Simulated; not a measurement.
**Ag started in the widest void in diamond Si, 65 atoms, charge +1**

How high is the barrier for this jump? The start is relaxed, a band joins it to the far end, and PBEsol and HSE06 are the levels used.

All numbers are computed with an electronic-structure code (PAW, plane waves).

## (1) The system as built

65 atoms (64 Si, 1 Ag); a = 10.866 Å, b = 10.866 Å, c = 10.866 Å, α = 90.00°, β = 90.00°, γ = 90.00°. All atoms were shaken off their sites by about 0.02 Å along each axis. Defect site 1: (0.375, 0.375, 0.375).

The runs, in order: (2) PBEsol relaxation at the single k point (¼, ¼, ¼), on 1 × NVIDIA H100 80GB HBM3 with 2 threads of AMD EPYC 7R13; (3) HSE06 single point at the single k point (¼, ¼, ¼), on 1 × NVIDIA H100 80GB HBM3 with 2 threads of AMD EPYC 7R13; (4) PBEsol band at the single k point (¼, ¼, ¼), on 1 × NVIDIA H100 80GB HBM3 with 2 threads of AMD EPYC 7R13; (5) HSE06 single point at the single k point (¼, ¼, ¼), on 1 × NVIDIA H100 80GB HBM3 with 2 threads of AMD EPYC 7R13.

## (2) Relaxation of the positions (PBEsol)

The input, in.yaml:

```yaml
crystal:
  lattice:
    - [10.865579, 0.000000, 0.000000]
    - [0.000000, 10.865579, 0.000000]
    - [0.000000, 0.000000, 10.865579]
  atoms:
    - { symbol: Si, position: [0.996596, 0.997889, 0.999172] }
    - { symbol: Si, position: [0.003819, 0.999990, 0.499817] }
    - { symbol: Si, position: [0.997664, 0.497516, 0.001854] }
    - { symbol: Si, position: [0.997661, 0.501476, 0.498674] }
    - { symbol: Si, position: [0.500508, 0.000625, 0.000002] }
    - { symbol: Si, position: [0.499169, 0.997674, 0.500717] }
    - { symbol: Si, position: [0.498964, 0.498775, 0.998753] }
    - { symbol: Si, position: [0.501096, 0.500287, 0.500604] }
    - { symbol: Si, position: [0.122777, 0.124852, 0.125751] }
    - { symbol: Si, position: [0.123813, 0.128179, 0.625912] }
    - { symbol: Si, position: [0.126177, 0.628338, 0.125977] }
    - { symbol: Si, position: [0.124959, 0.626265, 0.626811] }
    - { symbol: Si, position: [0.627824, 0.120073, 0.123918] }
    - { symbol: Si, position: [0.623845, 0.127934, 0.623702] }
    - { symbol: Si, position: [0.626172, 0.626987, 0.124426] }
    - { symbol: Si, position: [0.623887, 0.624686, 0.625713] }
    - { symbol: Si, position: [0.252446, 0.253007, 0.999004] }
    - { symbol: Si, position: [0.248378, 0.251858, 0.497720] }
    - { symbol: Si, position: [0.250674, 0.750448, 0.997411] }
    - { symbol: Si, position: [0.249417, 0.750494, 0.500388] }
    - { symbol: Si, position: [0.750950, 0.250981, 0.998023] }
    - { symbol: Si, position: [0.749269, 0.249862, 0.501860] }
    - { symbol: Si, position: [0.747527, 0.748190, 0.001856] }
    - { symbol: Si, position: [0.747948, 0.749905, 0.500143] }
    - { symbol: Si, position: [0.374431, 0.373669, 0.125498] }
    - { symbol: Si, position: [0.374039, 0.375105, 0.624360] }
    - { symbol: Si, position: [0.375933, 0.875560, 0.126006] }
    - { symbol: Si, position: [0.375537, 0.876849, 0.624930] }
    - { symbol: Si, position: [0.876679, 0.375563, 0.124304] }
    - { symbol: Si, position: [0.873874, 0.377430, 0.624627] }
    - { symbol: Si, position: [0.874765, 0.872584, 0.124396] }
    - { symbol: Si, position: [0.874250, 0.871785, 0.624441] }
    - { symbol: Si, position: [0.250365, 0.002625, 0.248094] }
    - { symbol: Si, position: [0.248232, 0.996249, 0.751896] }
    - { symbol: Si, position: [0.252255, 0.499742, 0.247059] }
    - { symbol: Si, position: [0.249057, 0.499244, 0.748055] }
    - { symbol: Si, position: [0.750146, 0.997713, 0.248279] }
    - { symbol: Si, position: [0.748347, 0.000139, 0.749765] }
    - { symbol: Si, position: [0.747876, 0.499389, 0.249721] }
    - { symbol: Si, position: [0.748379, 0.498231, 0.749641] }
    - { symbol: Si, position: [0.376110, 0.126711, 0.375154] }
    - { symbol: Si, position: [0.372497, 0.126017, 0.873609] }
    - { symbol: Si, position: [0.373511, 0.622380, 0.374143] }
    - { symbol: Si, position: [0.372154, 0.627258, 0.873164] }
    - { symbol: Si, position: [0.877791, 0.123753, 0.376368] }
    - { symbol: Si, position: [0.878277, 0.124749, 0.874072] }
    - { symbol: Si, position: [0.877092, 0.621871, 0.374862] }
    - { symbol: Si, position: [0.874952, 0.623824, 0.877150] }
    - { symbol: Si, position: [0.998625, 0.247904, 0.248407] }
    - { symbol: Si, position: [0.997511, 0.251716, 0.747324] }
    - { symbol: Si, position: [0.997917, 0.750650, 0.250907] }
    - { symbol: Si, position: [0.996709, 0.753663, 0.750442] }
    - { symbol: Si, position: [0.499540, 0.249923, 0.249195] }
    - { symbol: Si, position: [0.499267, 0.247465, 0.748359] }
    - { symbol: Si, position: [0.503138, 0.749392, 0.252143] }
    - { symbol: Si, position: [0.500515, 0.752422, 0.753507] }
    - { symbol: Si, position: [0.124544, 0.375103, 0.374159] }
    - { symbol: Si, position: [0.125295, 0.373463, 0.872921] }
    - { symbol: Si, position: [0.125560, 0.874308, 0.376476] }
    - { symbol: Si, position: [0.122042, 0.875111, 0.875385] }
    - { symbol: Si, position: [0.626591, 0.374412, 0.372443] }
    - { symbol: Si, position: [0.625906, 0.373632, 0.873211] }
    - { symbol: Si, position: [0.622277, 0.872682, 0.376079] }
    - { symbol: Si, position: [0.626385, 0.876010, 0.870590] }
    - { symbol: Ag, position: [0.376937, 0.375945, 0.373332] }
  symmetry: { detect: false }
kpoints:
  mp_grid: { grid: [1, 1, 1], shift: [0.25, 0.25, 0.25] }
hamiltonian:
  xc: pbesol
total_charge: 1
scf:
  occupations: { method: fermi_dirac, width: 0.01 }
relax:
  f_tol: 0.03
  max_steps: 80
  escape_saddle: false
  adjacent_minimum: "off"
output:
  forces: true
  eigenvalues: true
  populations: true
  charged_corrections: { epsilon: 11.7 }
```

Command:

```
> dft run in.yaml --threads 2 --pin off --max-ram 61750MiB --runs-dir r --events-out ev --progress --plain --backend cuda --devices 0, --max-vram 37GiB
```

Output:

```text
Pseudopotentials: kind: paw
Functional definition: PBEsol
  exchange = pbesol_x
  correlation = pbesol_c
Crystal: 65 atoms, lattice volume = 1282.799 Å³
Basis set: ecut = 420 eV, 25173 PW (Γ), exchange–correlation on 150×150×150 points (8 copies of the dense FFT grid, shifted against one another)
Bands: 202, of which v1, the nominal top of the filled ones, is band 137 counted from 1 (136 counted from 0)
Symmetry: 1 space group operations
k-points: 1
Non-local potential: Si, projectors of the file, l = 0: 2, l = 1: 2, l = 2: 2
Non-local potential: Ag, projectors of the file, l = 0: 3, l = 1: 2, l = 2: 2, l = 3: 1
PAW form: soft (Blöchl's): semilocal exchange-correlation on the pseudo side does not see the compensation charge
PAW frozen core: Si, regenerated for the run's functional, and the local potential with it (the file was generated under x = pbe(κ = 0.804, μ = 0.2195149727645171), c = pbe(β = 0.06672455060314922))
PAW frozen core: Ag, regenerated for the run's functional, and the local potential with it (the file was generated under x = pbe(κ = 0.804, μ = 0.2195149727645171), c = pbe(β = 0.06672455060314922))
PAW one-centre angular grid: Si, 110 points (default); XC on 64 Gauss nodes
PAW one-centre angular grid: Ag, 590 points (default); XC on 64 Gauss nodes
Initial density: superposition of atomic densities (neutral atoms scaled as one to the charged cell's electrons: chi_scale 0, normalization atom), corrected by the library's trained network
Initial wavefunctions: pseudopotential atomic-orbital guess
Functional: x = pbesol(κ = 0.804, μ = 0.12345679012345678), c = pbesol(β = 0.046)
SCF iter   1: F=—  HF=-47301.361598 eV  |F-HF|=—  |Δ(HF+E_count)|=         —  Δρ=5.45e-3  dr2=7.88e-1  ethr=1.77e-3  ⟨swp⟩=6.0  Hψ=920  notcnv=0  defer=44
preconditioner: auto → Resta (q_TF=auto, 2.109 Å⁻¹)  ε∞=5.6  [insulator: Δε(μ)=0.773 eV  Ē_g=7.910 eV  σ=0.010 eV  W_gap=1.00  n_scr=202 (ndim 8)  ℏωp=16.9 eV  f_vac=0.000  D(μ)=0.00/eV (n_scr^D=0)  ε∞_Penn≈5.6]
SCF iter   2: F=—  HF=-47301.236961 eV  |F-HF|=—  |Δ(HF+E_count)|=   1.25e-1  Δρ=2.50e-3  dr2=6.93e-2  ethr=2.87e-4  ⟨swp⟩=3.0  Hψ=384  notcnv=0  defer=58
SCF iter   3: F=—  HF=-47301.226133 eV  |F-HF|=—  |Δ(HF+E_count)|=   1.08e-2  Δρ=1.17e-3  dr2=1.91e-2  ethr=2.53e-5  ⟨swp⟩=2.0  Hψ=288  notcnv=0  defer=58
SCF iter   4: F=—  HF=-47301.224654 eV  |F-HF|=—  |Δ(HF+E_count)|=   1.48e-3  Δρ=2.67e-4  dr2=1.22e-3  ethr=6.99e-6  ⟨swp⟩=3.0  Hψ=295  notcnv=0  defer=58
SCF iter   5: F=—  HF=-47301.224753 eV  |F-HF|=—  |Δ(HF+E_count)|=   9.88e-5  Δρ=6.69e-5  dr2=6.82e-5  ethr=4.44e-7  ⟨swp⟩=2.0  Hψ=264  notcnv=0  defer=58
SCF iter   6: F=-47301.224798 eV  HF=-47301.224799 eV  |F-HF|=3.60e-7  |Δ(HF+E_count)|=   4.58e-5  Δρ=1.87e-5  dr2=7.21e-6  ethr=8.21e-9  ⟨swp⟩=16.0  Hψ=1356  notcnv=0
SCF 1 converged in 6 iterations: F = -47301.224798 eV  dr2 = 7.21e-6
relax step   1: F+E_penalty+E_count = -47301.22479816 eV  Δ(F+E_penalty+E_count) = +0.000e0 eV  max|allowed force component| = 1.849e0 eV/Å  Δτ_max = 0.0000 Å  (6 SCF iters, dr2 threshold 2.25e-5 eV, accepted)
[... 11 lines left out ...]
relax step   2: F+E_penalty+E_count = -47302.38784162 eV  Δ(F+E_penalty+E_count) = -1.163e0 eV  max|allowed force component| = 4.708e-1 eV/Å  Δτ_max = 0.1194 Å  (6 SCF iters, dr2 threshold 1.00e-4 eV, accepted)
[... 7 lines left out ...]
relax step   3: F+E_penalty+E_count = -47302.45720119 eV  Δ(F+E_penalty+E_count) = -6.936e-2 eV  max|allowed force component| = 4.833e-2 eV/Å  Δτ_max = 0.0379 Å  (5 SCF iters, dr2 threshold 1.39e-5 eV, accepted)
[... 9 lines left out ...]
relax step   4: F+E_penalty+E_count = -47302.45537329 eV  Δ(F+E_penalty+E_count) = +1.828e-3 eV  max|allowed force component| = 7.938e-2 eV/Å  Δτ_max = 0.0501 Å  (7 SCF iters, rejected (line search))
[... 8 lines left out ...]
relax step   5: F+E_penalty+E_count = -47302.45952601 eV  Δ(F+E_penalty+E_count) = -2.325e-3 eV  max|allowed force component| = 1.012e-2 eV/Å  Δτ_max = 0.0222 Å  (6 SCF iters, accepted)
SCF converged after 6 iterations
Free energy (F): -47302.459526 eV
Harris-Foulkes:  -47302.459526 eV  (|F-HF|=1.28e-8)
Internal energy: -47302.459526 eV  (E = F + TS)
E sigma→0 (E₀):  -47302.459526 eV
Fermi energy:    6.630566 eV
--- Per-component energies (eV) ---
  E_band       = -125.722953
  E_kinetic    = 3103.951120
  E_local      = -7176.035203  (includes V_loc(G=0)·N_el)
  E_nonlocal   = 1746.921523
  E_hartree    = 2996.385079
  E_xc         = -3678.109748
  E_vxc        = -3225.179474  (∫ρ·V_xc dr)
  E_paw        = -35766.470761  (= ΣΔE_a)
  E_vpaw       = -568.147740  (= ΣTr[D̂ρ^β])
  E_aug_tail   = 0.000667  (compensation charges beyond the density's cutoff)
  E_ewald      = -8531.444823
  E_core_change = 2.342621  (= ΣΔE_core)
  E_smearing   = -0.000000  (= −TS)
  E_closure    = -0.000000  (closes the sum)
  E_deformation_potential = 12.854090  (in the stress; not in F)
  Σ components = -47302.459526   (vs F -47302.459526, Δ=0.00e0)
--- Forces (eV/Å), atoms counted from 1 ---
  atom   1  Si     0.00182477     0.00201651     0.00084280
  atom   2  Si     0.00153433     0.00187610    -0.00159364
  atom   3  Si     0.00044251    -0.00038572     0.00136231
  atom   4  Si     0.00182460    -0.00097729    -0.00159315
  atom   5  Si     0.00040840     0.00227384     0.00155635
  atom   6  Si    -0.00127699     0.00211290    -0.00106595
  atom   7  Si    -0.00012457    -0.00011152     0.00195874
  atom   8  Si    -0.00192163     0.00162732     0.00035395
  atom   9  Si     0.00301482     0.00187231     0.00207399
  atom  10  Si     0.00045761    -0.00086927    -0.00201972
  atom  11  Si     0.00234001    -0.00204099    -0.00065050
  atom  12  Si     0.00164824    -0.00199558    -0.00130784
  atom  13  Si    -0.00080686    -0.00154333    -0.00145239
  atom  14  Si    -0.00187859     0.00183252    -0.00227845
  atom  15  Si    -0.00159829    -0.00151245     0.00121214
  atom  16  Si    -0.00253151    -0.00382284    -0.00306841
  atom  17  Si    -0.00082603    -0.00022840     0.00041339
  atom  18  Si     0.00050124     0.00069629     0.00131483
  atom  19  Si    -0.00102498    -0.00174227     0.00179246
  atom  20  Si     0.00022811    -0.00239391     0.00039156
  atom  21  Si    -0.00168164    -0.00065949     0.00151249
  atom  22  Si    -0.00120446    -0.00017486    -0.00047129
  atom  23  Si    -0.00248773    -0.00221610     0.00220090
  atom  24  Si    -0.00085033     0.00008484    -0.00225680
  atom  25  Si    -0.00038146    -0.00106029     0.00368361
  atom  26  Si     0.00001234    -0.00194438    -0.00374828
  atom  27  Si     0.00251754    -0.00011205    -0.00146183
  atom  28  Si     0.00119926     0.00088354    -0.00317093
  atom  29  Si     0.00019050     0.00336640    -0.00177207
  atom  30  Si    -0.00132406     0.00289756    -0.00159377
  atom  31  Si    -0.00078324    -0.00092264     0.00117195
  atom  32  Si    -0.00100954    -0.00087641    -0.00043777
  atom  33  Si    -0.00084808     0.00026949     0.00046196
  atom  34  Si    -0.00074486     0.00292685    -0.00080500
  atom  35  Si    -0.00118286     0.00099940     0.00273309
  atom  36  Si    -0.00089612     0.00074986    -0.00284910
  atom  37  Si    -0.00168555     0.00275046    -0.00022830
  atom  38  Si    -0.00209676     0.00110540    -0.00080508
  atom  39  Si    -0.00120067    -0.00144541     0.00218197
  atom  40  Si    -0.00117217    -0.00220988    -0.00072918
  atom  41  Si     0.00013969     0.00540622    -0.00046267
  atom  42  Si     0.00287690     0.00003744    -0.00009834
  atom  43  Si    -0.00030018    -0.00429670    -0.00295074
  atom  44  Si     0.00154391    -0.00204934    -0.00009806
  atom  45  Si    -0.00036571    -0.00010295     0.00353821
  atom  46  Si     0.00079654     0.00092472    -0.00124199
  atom  47  Si    -0.00020026    -0.00268055     0.00305280
  atom  48  Si    -0.00104764    -0.00052048    -0.00100234
  atom  49  Si     0.00089588     0.00010794     0.00055053
  atom  50  Si     0.00418726    -0.00020363    -0.00329889
  atom  51  Si     0.00326948    -0.00181158    -0.00020100
  atom  52  Si     0.00191889    -0.00169260    -0.00228951
  atom  53  Si     0.00084779     0.00046308     0.00182080
  atom  54  Si     0.00121479    -0.00095148    -0.00258507
  atom  55  Si     0.00064326    -0.00096851     0.00071923
  atom  56  Si    -0.00119392    -0.00244629    -0.00137892
  atom  57  Si     0.00583643    -0.00032165    -0.00166177
  atom  58  Si     0.00014947     0.00341043     0.00033589
  atom  59  Si    -0.00005187     0.00024689     0.00500693
  atom  60  Si     0.00003897     0.00079189    -0.00039917
  atom  61  Si    -0.00567499    -0.00170041    -0.00197804
  atom  62  Si    -0.00202357     0.00164309     0.00050900
  atom  63  Si    -0.00197276    -0.00111175     0.00358571
  atom  64  Si    -0.00116511    -0.00025451    -0.00144092
  atom  65  Ag     0.00303111     0.00698855     0.01011689
  max |Σ_I F_I| component: 7.61e-6 eV/Å
--- Charged-cell corrections in eV (Makov–Payne, q = +1.000 e, ε = 11.700) ---
  F (periodic)     = -47302.459526  (uncorrected; the corrections below are reported, never added to it)
  E_corr1          = +0.160690  (monopole, q²α_M/2εL)
  F Makov-Payne    = -47302.298836  (F + E_corr1; no measured alignment; for a localised charge, not one spread in a band: unchecked)
--- Band table (eV) ---
  k-point 0: bands = [... 125 lower levels ..., "5.1410", "5.1412", "5.2256", "5.2378", "5.2379", "5.4160", "5.4162", "5.6653", "5.7701", "5.7703", "6.1658", "6.1659", "7.0884", "7.2383", "7.2384", "7.5930", "7.7289", "7.7291", "7.9622", "8.0658", "8.1638", "8.1641", "8.2325", "8.3184", ... 53 higher levels ...]
--- Relaxed structure (5 steps of the walk, 4 accepted, 0 SCFs on fresh bases) ---
  F+E_penalty+E_count = -47302.45952601 eV   max|allowed force component| = 1.012e-2 eV/Å
  atoms:
    - { symbol: Si, position: [0.9991317480776586, 0.999285383282815, 0.9990525637565815] }
    - { symbol: Si, position: [-0.0015860146537232571, 0.9985557544329919, 0.49818417639564694] }
[... 5 atoms left out ...]
    - { symbol: Si, position: [0.5090495902212397, 0.5091407893770868, 0.508951249122581] }
[... 9 atoms left out ...]
    - { symbol: Si, position: [0.24237213652577205, 0.24258296921253444, 0.5054783604440708] }
[... 6 atoms left out ...]
    - { symbol: Si, position: [0.37417908216849727, 0.3743466131055146, 0.12010986133780954] }
    - { symbol: Si, position: [0.375522622272193, 0.3757316706061793, 0.6288714917809208] }
[... 8 atoms left out ...]
    - { symbol: Si, position: [0.2423718216950495, 0.5057717637130601, 0.24227629061243652] }
[... 5 atoms left out ...]
    - { symbol: Si, position: [0.3741773613289953, 0.12035534494463106, 0.3741113643696112] }
[... 1 atom left out ...]
    - { symbol: Si, position: [0.3755299881427586, 0.6291127090095961, 0.3755290938870858] }
[... 9 atoms left out ...]
    - { symbol: Si, position: [0.5056002343502557, 0.24251222658469931, 0.2422764113639545] }
[... 11 atoms left out ...]
    - { symbol: Ag, position: [0.37738190532333693, 0.3774419594720864, 0.3770760277553942] }
--- Löwdin populations: 65 sites ---
  site symbol       q [e]
     0     Si      3.9513
     1     Si      3.9486
     2     Si      3.9486
     3     Si      3.9488
     4     Si      3.9486
     5     Si      3.9488
     6     Si      3.9488
     7     Si      4.0319
     8     Si      3.9511
     9     Si      3.9284
    10     Si      3.9284
    11     Si      3.9524
    12     Si      3.9283
    13     Si      3.9524
    14     Si      3.9524
    15     Si      3.9304
    16     Si      3.9507
    17     Si      4.0378
    18     Si      3.9519
    19     Si      3.9494
    20     Si      3.9519
    21     Si      3.9494
    22     Si      3.9515
    23     Si      3.9483
    24     Si      3.9900
    25     Si      3.9982
    26     Si      3.9522
    27     Si      3.9536
    28     Si      3.9522
    29     Si      3.9536
    30     Si      3.9523
    31     Si      3.9525
    32     Si      3.9507
    33     Si      3.9519
    34     Si      4.0377
    35     Si      3.9494
    36     Si      3.9519
    37     Si      3.9515
    38     Si      3.9494
    39     Si      3.9483
    40     Si      3.9898
    41     Si      3.9522
    42     Si      3.9984
    43     Si      3.9536
    44     Si      3.9522
    45     Si      3.9523
    46     Si      3.9536
    47     Si      3.9526
    48     Si      3.9507
    49     Si      3.9519
    50     Si      3.9519
    51     Si      3.9515
    52     Si      4.0378
    53     Si      3.9494
    54     Si      3.9494
    55     Si      3.9483
    56     Si      3.9898
    57     Si      3.9522
    58     Si      3.9522
    59     Si      3.9523
    60     Si      3.9983
    61     Si      3.9536
    62     Si      3.9536
    63     Si      3.9525
    64     Ag     18.1826
  spilling = 0.008876 (of n_electrons = 274.000000)
```

Run time: 19 s. Hardware: 1 × NVIDIA H100 80GB HBM3 with 2 threads of AMD EPYC 7R13, shared host; peak host memory 1.4 GiB.

Step by step:

```
accepted step  energy change (eV)  largest force component (eV/Å)  SCF cycles
            1               0.000                           1.849           6
            2              -1.163                           0.471           6
            3              -1.232                           0.048           5
            4              -1.235                           0.010           6
```

Largest shifts, less the median shift:

```
atom  shift (Å)      dx      dy      dz
 Si8      0.155   0.083   0.094   0.092
Si18      0.151  -0.069  -0.103   0.086
Si16      0.143   0.089   0.084   0.074
Si35      0.137  -0.111   0.063  -0.051
Si53      0.127   0.062  -0.083  -0.074
Si10      0.116  -0.052  -0.096   0.039
Si11      0.106  -0.078   0.012  -0.071
Si41      0.076  -0.025  -0.072  -0.010
```

Distances from the placed atom Ag65:

```
atom  before (Å)  after (Å)  own shift (Å)
 Si8       2.357      2.479          0.158
Si53       2.339      2.497          0.128
Si35       2.351      2.498          0.136
Si18       2.366      2.499          0.147
Si61       2.713      2.734          0.044
Si43       2.678      2.735          0.078
Si26       2.728      2.736          0.052
Si25       2.693      2.793          0.059
```

Spacing of the frontier levels at the single k point (¼, ¼, ¼): 0.92 eV (6.166 to 7.088 eV).

[end of part 1 of 4]
